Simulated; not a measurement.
# HfTeSe: what a guessed cell relaxes into

Aim: relax a trial structure of HfTeSe and see where it ends.

Computed with an electronic-structure code (DFT PBE, scalar-relativistic, plane waves, PAW, unless a step's input says otherwise).

## (1) The system as given

It takes space group P4/nmm (No. 129, tetragonal). Conventional cell: a = 4.006 Å, b = 4.006 Å, c = 8.945 Å, α = 90.00°, β = 90.00°, γ = 90.00°. Hf (site symmetry 4mm) is surrounded by 5 Te at 3.01 to 3.13 Å and 4 Se at 3.12 Å. Te (site symmetry 4mm) has 5 Hf at 3.01 to 3.13 Å in its first shell of neighbours. Around Se (site symmetry -4m2) lie 4 Se at 2.83 Å and 4 Hf at 3.12 Å.

Coordinates:

```xyz
6
Lattice="4.0059 0.0000 0.0000 0.0000 4.0059 0.0000 0.0000 0.0000 8.9453" Properties=species:S:1:pos:R:3 pbc="T T T"
Hf    0.0000    2.0029    2.3973
Hf    2.0029    0.0000    6.5480
Te    0.0000    2.0029    5.5282
Te    2.0029    0.0000    3.4171
Se    0.0000    0.0000    0.0000
Se    2.0029    2.0029    0.0000
```

The cell is invented: species swapped into a database cell of ZrGeSe (P4/nmm, No. 129), with Hf on the Zr sites, Se on the Ge sites and Te on the Se sites. Its size is a rough estimate.

## (2) The guess as it stands, on a coarse mesh

File input.yaml:

```yaml
crystal:
  lattice:
    - [4.00585001, 0.0, 0.0]
    - [0.0, 4.00585001, 0.0]
    - [0.0, 0.0, 8.94531238]
  atoms:
    - { symbol: Hf, position: [0.0, 0.5, 0.26800001] }
    - { symbol: Hf, position: [0.5, 0.0, 0.73199999] }
    - { symbol: Te, position: [0.0, 0.5, 0.61799997] }
    - { symbol: Te, position: [0.5, 0.0, 0.38200003] }
    - { symbol: Se, position: [0.0, 0.0, 0.0] }
    - { symbol: Se, position: [0.5, 0.5, 0.0] }
basis:
  ecutwfc: 420
kpoints:
  mp_grid: { grid: [4, 4, 2] }
hamiltonian:
  xc: pbe
scf:
  occupations: { method: gaussian, width: 0.1 }
  lower_state_search: "off"
output:
  forces: true
  stress: true
  eigenvalues: true
```

The run is started by

```sh
$ dft run input.yaml --threads 1 --pin off --max-ram 2560MiB --backend cpu --events-out ev --progress --plain --runs-dir out
```

The program printed, shortened:

```text
Warning: RAYON_NUM_THREADS=1 ignored (pool sized by the plan → 1); use --threads N
[...]
Pseudopotentials: kind: paw
Pseudopotential: Hf, paw, valence charge 26, recommended cutoff 420 eV (normal), Hf.paw
Pseudopotential: Te, paw, valence charge 16, recommended cutoff 420 eV (normal), Te.paw
Pseudopotential: Se, paw, valence charge 16, recommended cutoff 420 eV (normal), Se.paw
Functional definition: PBE
[...]
Crystal: 6 atoms, lattice volume = 143.544 Å³
Basis set: ecut = 420 eV, 2789 PW (Γ), exchange–correlation on 54×54×120 points (8 copies of the dense FFT grid, shifted against one another)
Bands: 70, of which v1, the nominal top of the filled ones, is band 58 counted from 1 (57 counted from 0)
[...]
SCF converged after 9 iterations
Free energy (F): -56343.236051 eV
[...]
E sigma→0 (E₀):  -56343.216976 eV
Entropy (-TS):   -0.038152 eV (-6.359 meV/atom)
Fermi energy:    14.933482 eV
[...]
--- Forces (eV/Å), atoms counted from 1 ---
  atom   1  Hf     0.00000000     0.00000000    -1.00260657
  atom   2  Hf     0.00000000     0.00000000     1.00260657
  atom   3  Te     0.00000000     0.00000000     0.17574843
  atom   4  Te     0.00000000     0.00000000    -0.17574843
  atom   5  Se     0.00000000     0.00000000     0.00000000
  atom   6  Se     0.00000000     0.00000000     0.00000000
[...]
--- Stress (GPa, compression-positive) ---
        1.669926       0.000000       0.000000
        0.000000       1.669926       0.000000
        0.000000       0.000000      -8.834164
  P = ⅓ Tr σ = -1.8314 GPa (-18.314 kbar)
--- Band table (eV; the first three rows and the last of 12) ---
[...]
```

Run time: 18 s. Hardware: 1 thread of Intel Xeon at 2.50GHz (Skylake/Cascade Lake), shared host; peak memory 0.48 GiB.

From the probe: pressure -1.8 GPa, largest force 1.00 eV/Å, gap on this mesh none (metal). A cheap, loose relaxation comes first.

(Part 1 of 4 ends here.)
